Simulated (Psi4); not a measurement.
**BClF2 (SMILES FB(F)Cl): PBE0/3-21G (sweep point 2)**

What is the vertical singlet–triplet gap of BClF2 at PBE0/3-21G (sweep point 2)? Input form: a Python script.

The results are computed with Psi4 1.11.

**1. The system as given**

BClF2 has 4 atoms, charge 0, and is taken as a singlet. SMILES: `FB(F)Cl`. Geometry: relaxed at PBE0-D4/def2-TZVP.

Bond lengths: F1–B2 1.310 Å, B2–F3 1.310 Å, B2–Cl4 1.740 Å. Angles: F1–B2–F3 119.0°, F1–B2–Cl4 120.5°, F3–B2–Cl4 120.5°.

**2. A single-point energy at PBE0/3-21G (sweep point 2)**

File job.py:

```python
import psi4

psi4.set_memory('1600 MB')
psi4.set_num_threads(1)
psi4.core.set_output_file('output.dat', False)

mol = psi4.geometry("""
0 1
F     -0.32824543    -2.37028348    -1.03235738
B     -0.12680062    -0.07804569    -0.11716302
F     -1.91164695     1.56866166    -0.60036599
Cl     2.47157280     0.76590600     1.71152495
units bohr
symmetry c1
""")

psi4.set_options({
    'basis': '3-21G',
    'reference': 'rks',
    'puream': True,
    'scf_type': 'pk',
    'dft_radial_points': 99,
    'dft_spherical_points': 590,
})

E = psi4.energy("PBE0", molecule=mol)
print(f'total energy {E:.8f} hartree = {E * 27.211386:.5f} eV')
for k, v in sorted(psi4.core.scalar_variables().items()):
    print(f'{k:45s} {v:18.10f}')
```

The run is started by

```
$ python job.py
```

output.dat:

```text
=> Loading Basis Set <=

    Name: 3-21G
    Role: ORBITAL
    Keyword: BASIS

         ---------------------------------------------------------
                                   SCF
                              RKS Reference
                        1 Threads,   1525 MiB Core
         ---------------------------------------------------------

  ==> Geometry <==

    Molecular point group: c1
    Full point group: C1

    Geometry (in Bohr), charge = 0, multiplicity = 1:

       Center              X                  Y                   Z               Mass
    ------------   -----------------  -----------------  -----------------  -----------------
         F           -0.834083095240    -2.497632039290    -1.360324694366    18.998403162730
         B           -0.632638285240    -0.205394249290    -0.445130334366    11.009305360000
         F           -2.417484615240     1.441313100710    -0.928333304366    18.998403162730
         CL           1.965735134760     0.638557440710     1.383557635634    34.968852682000

  Running in c1 symmetry.

  Rotational constants: A =      0.34803  B =      0.15670  C =      0.10805 [cm^-1]
  Rotational constants: A =  10433.74375  B =   4697.87926  C =   3239.33978 [MHz]
  Nuclear repulsion =  142.136300707000061

  Charge       = 0
  Multiplicity = 1
  Electrons    = 40
  Nalpha       = 20
  Nbeta        = 20

  ==> Algorithm <==

  SCF Algorithm Type is PK.
  DIIS enabled.
  MOM disabled.
  Fractional occupation disabled.
  Guess Type is SAD.
  Energy threshold   = 1.00e-06
  Density threshold  = 1.00e-06
  Integral threshold = 1.00e-12

  ==> Primary Basis <==

  Basis Set: 3-21G
    Blend: 3-21G
    Number of shells: 22
    Number of basis functions: 40
    Number of Cartesian functions: 40
    Spherical Harmonics?: true
    Max angular momentum: 1

  ==> DFT Potential <==

   => LibXC <=

    Version 7.1.2

   => Composite Functional: PBE0 <=

    PBE0 Hyb-GGA Exchange-Correlation Functional

    Deriv               =              1
    GGA                 =           TRUE
    Meta                =          FALSE

    Exchange Hybrid     =           TRUE
    MP2 Hybrid          =          FALSE

   => Exchange Functionals <=

    0.7500   Perdew, Burke & Ernzerhof

   => Exact (HF) Exchange <=

    0.2500               HF

   => Correlation Functionals <=

    1.0000   Perdew, Burke & Ernzerhof

   => LibXC Density Thresholds  <==

    XC_HYB_GGA_XC_PBEH:  1.00E-15

   => Molecular Quadrature <=

    Radial Scheme          =       TREUTLER
    Pruning Scheme         =           NONE
    Nuclear Scheme         =       TREUTLER

    Blocking Scheme        =         OCTREE
    BS radius alpha        =              1
    Pruning alpha          =              1
    Radial Points          =             99
    Spherical Points       =            590
    Total Points           =         219671
    Total Blocks           =           1661
    Max Points             =            256
    Max Functions          =             38
    Weights Tolerance      =       1.00E-15

  ==> Integral Setup <==

  Using in-core PK algorithm.
   Calculation information:
      Number of atoms:                   4
      Number of AO shells:              22
      Number of primitives:             42
      Number of atomic orbitals:        40
      Number of basis functions:        40

      Integral cutoff                 1.00e-12
      Number of threads:                 1

  Performing in-core PK
  Using 673220 doubles for integral storage.
  We computed 26086 shell quartets total.
  Whereas there are 32131 unique shell quartets.

  ==> DiskJK: Disk-Based J/K Matrices <==

    J tasked:                  Yes
    K tasked:                  Yes
    wK tasked:                  No
    Memory [MiB]:              954
    Schwarz Cutoff:          1E-12

  Cached 100.0% of DFT collocation blocks in 0.185 [GiB].

  Minimum eigenvalue in the overlap matrix is 2.0981929986E-02.
  Reciprocal condition number of the overlap matrix is 6.4903678804E-03.
    Using symmetric orthogonalization.

  ==> Pre-Iterations <==

  SCF Guess: Superposition of Atomic Densities via on-the-fly atomic UHF (no occupation information).

   -------------------------
    Irrep   Nso     Nmo
   -------------------------
     A         40      40
   -------------------------
    Total      40      40
   -------------------------

  ==> Iterations <==

                        Total Energy        Delta E     RMS |[F,P]|

   @RKS iter SAD:  -680.76662810671121   -6.80767e+02   0.00000e+00
   @RKS iter   1:  -681.04009766942920   -2.73470e-01   8.97365e-03 ADIIS/DIIS
   @RKS iter   2:  -681.02390495395150    1.61927e-02   1.09706e-02 ADIIS/DIIS
   @RKS iter   3:  -681.08441308611941   -6.05081e-02   6.76498e-04 ADIIS/DIIS
   @RKS iter   4:  -681.08474785342594   -3.34767e-04   2.12102e-04 ADIIS/DIIS
   @RKS iter   5:  -681.08477913154752   -3.12781e-05   3.65156e-05 DIIS
   @RKS iter   6:  -681.08478033372774   -1.20218e-06   1.51300e-06 DIIS
   @RKS iter   7:  -681.08478033567258   -1.94484e-09   2.99655e-07 DIIS
  Energy and wave function converged.

  ==> Post-Iterations <==

   Electrons on quadrature grid:
      Ntotal   =   40.0000032202 ; deviation = 3.220e-06

    Orbital Energies [Eh]
    ---------------------

    Doubly Occupied:

       1A   -101.018334     2A    -24.713389     3A    -24.713268
       4A     -9.490199     5A     -7.231487     6A     -7.224001
       7A     -7.222306     8A     -6.932481     9A     -1.308592
      10A     -1.276407    11A     -0.906988    12A     -0.610591
      13A     -0.573040    14A     -0.545413    15A     -0.539646
      16A     -0.464633    17A     -0.458040    18A     -0.434582
      19A     -0.378239    20A     -0.365258

    Virtual:

      21A     -0.001789    22A      0.078545    23A      0.233178
      24A      0.237373    25A      0.393614    26A      0.414371
      27A      0.546106    28A      0.563284    29A      0.614689
      30A      0.636833    31A      0.673200    32A      0.804390
      33A      1.790531    34A      1.915885    35A      1.969005
      36A      1.983637    37A      2.066750    38A      2.078363
      39A      3.571860    40A      3.651085

    Final Occupation by Irrep:
              A
    DOCC [    20 ]
    NA   [    20 ]
    NB   [    20 ]

  @RKS Final Energy:  -681.08478033567258

   => Energetics <=

    Nuclear Repulsion Energy =            142.1363007070000606
    One-Electron Energy =               -1225.2985503030711243
    Two-Electron Energy =                 442.0154263130564800
    DFT Exchange-Correlation Energy =     -39.9379570526581773
    Empirical Dispersion Energy =           0.0000000000000000
    VV10 Nonlocal Energy =                  0.0000000000000000
    Total Energy =                       -681.0847803356726899

Computation Completed

Properties will be evaluated at   0.000000,   0.000000,   0.000000 [a0]

Properties computed using the SCF density matrix

 Multipole Moments:

 ------------------------------------------------------------------------------------
     Multipole            Electronic (a.u.)      Nuclear  (a.u.)        Total (a.u.)
 ------------------------------------------------------------------------------------

 L = 1.  Multiply by 2.5417464519 to convert [e a0] to [Debye]
 Dipole X            :         -1.1408434            0.9901965           -0.1506469
 Dipole Y            :         -0.3703170            0.3216348           -0.0486822
 Dipole Z            :         -0.8027520            0.6969061           -0.1058459
 Magnitude           :                                                    0.1904411

 ------------------------------------------------------------------------------------

	total time  =          2 seconds =       0.03 minutes
```

Standard output:

```text
total energy -681.08478034 hartree = -18533.26086 eV
CURRENT ENERGY                                   -681.0847803357
CURRENT REFERENCE ENERGY                         -681.0847803357
DD SOLVATION ENERGY                                 0.0000000000
DFT FUNCTIONAL TOTAL ENERGY                      -681.0847803357
DFT TOTAL ENERGY                                 -681.0847803357
DFT VV10 ENERGY                                     0.0000000000
DFT XC ENERGY                                     -39.9379570527
GRID ELECTRONS ALPHA                               20.0000016101
GRID ELECTRONS BETA                                20.0000016101
GRID ELECTRONS TOTAL                               40.0000032202
NUCLEAR REPULSION ENERGY                          142.1363007070
ONE-ELECTRON ENERGY                             -1225.2985503031
PCM POLARIZATION ENERGY                             0.0000000000
PE ENERGY                                           0.0000000000
SCF ITERATION ENERGY                             -681.0847803357
SCF ITERATIONS                                      7.0000000000
SCF TOTAL ENERGY                                 -681.0847803357
TWO-ELECTRON ENERGY                               442.0154263131
XC GRID RADIAL POINTS                              99.0000000000
XC GRID SPHERICAL POINTS                          590.0000000000
XC GRID TOTAL POINTS                           219671.0000000000
```

Run time: 4.2 s. Hardware: 1 thread of Intel Xeon Platinum 8488C (Sapphire Rapids), shared host; peak memory 0.4 GiB.

**3. The triplet**

File calc.py:

```python
import psi4

psi4.set_memory(1600000000)
psi4.set_num_threads(1)
psi4.set_output_file('psi4.out', False)

mol = psi4.geometry("""
0 3
F     -0.32824543    -2.37028348    -1.03235738
B     -0.12680062    -0.07804569    -0.11716302
F     -1.91164695     1.56866166    -0.60036599
Cl     2.47157280     0.76590600     1.71152495
units bohr
symmetry c1
""")

options = {'basis': '3-21G', 'reference': 'uks', 'puream': True, 'scf_type': 'pk', 'dft_radial_points': 99, 'dft_spherical_points': 590, 'maxiter': 150}
psi4.set_options(options)

e = psi4.energy("pbe0")
print(f'total energy {e:.8f} hartree = {e * 27.211386:.5f} eV')
```

The run is started by

```
$ python calc.py
```

psi4.out:

```text
[...]
  Running in c1 symmetry.
[...]
  Nuclear repulsion =  142.136300707000061
[...]
  Multiplicity = 3
[...]
  Nalpha       = 21
  Nbeta        = 19
[...]
    Number of basis functions: 40
[...]
   @UKS iter   1:  -680.70161769188996    6.50104e-02   1.02662e-02 ADIIS/DIIS
[...]
   @UKS iter  11:  -680.77714998187059   -6.04120e-09   3.09851e-07 DIIS
[...]
   @S^2 Observed:                2.004546200E+00
[...]
    Orbital Energies [Eh]
    ---------------------
    Alpha Occupied:
       1A   -101.104874     2A    -24.686901     3A    -24.686803
       4A     -9.574389     5A     -7.321182     6A     -7.310526
       7A     -7.303531     8A     -6.814254     9A     -1.278579
      10A     -1.249459    11A     -0.970912    12A     -0.591950
      13A     -0.554543    14A     -0.549983    15A     -0.520251
      16A     -0.470525    17A     -0.453701    18A     -0.448398
      19A     -0.438536    20A     -0.432733    21A     -0.070237
    Alpha Virtual:
      22A      0.072576    23A      0.238072    24A      0.261216
      25A      0.415652    26A      0.434167    27A      0.522611
[...]
  @UKS Final Energy:  -680.77714998187059
   => Energetics <=
    Nuclear Repulsion Energy =            142.1363007070000606
    One-Electron Energy =               -1224.7708335140468989
    Two-Electron Energy =                 441.7812874869524080
    DFT Exchange-Correlation Energy =     -39.9239046617762625
    Empirical Dispersion Energy =           0.0000000000000000
    VV10 Nonlocal Energy =                  0.0000000000000000
    Total Energy =                       -680.7771499818707071
[...]
 Multipole Moments:
 ------------------------------------------------------------------------------------
     Multipole            Electronic (a.u.)      Nuclear  (a.u.)        Total (a.u.)
 ------------------------------------------------------------------------------------
 L = 1.  Multiply by 2.5417464519 to convert [e a0] to [Debye]
 Dipole X            :         -0.2584051            0.9901965            0.7317914
 Dipole Y            :         -0.0839705            0.3216348            0.2376643
 Dipole Z            :         -0.1821827            0.6969061            0.5147235
 Magnitude           :                                                    0.9257123
[...]
```

Standard output:

```text
total energy -680.77714998 hartree = -18524.88981 eV
```

It took 6.6 s on 1 thread of Intel Xeon Platinum 8488C (Sapphire Rapids), shared host; peak memory 0.4 GiB.

**4. Results**

At PBE0/3-21G (sweep point 2):

| quantity | value |
| --- | --- |
| singlet: total energy | -681.08478 Eh |
| singlet: dipole moment | 0.48 D |
| singlet: HOMO energy | -9.94 eV |
| singlet: LUMO energy | -0.05 eV |
| singlet: HOMO–LUMO gap | 9.89 eV |
| triplet: total energy | -680.77715 Eh |
| triplet: dipole moment | 2.35 D |
| triplet: HOMO energy (highest over α and β) | -1.91 eV |
| triplet: ⟨S²⟩ | 2.005 |
| vertical energy of the triplet above the singlet | 8.371 eV |

**Reading.** At this shape the triplet lies 8.37 eV (193 kcal/mol) above the singlet.
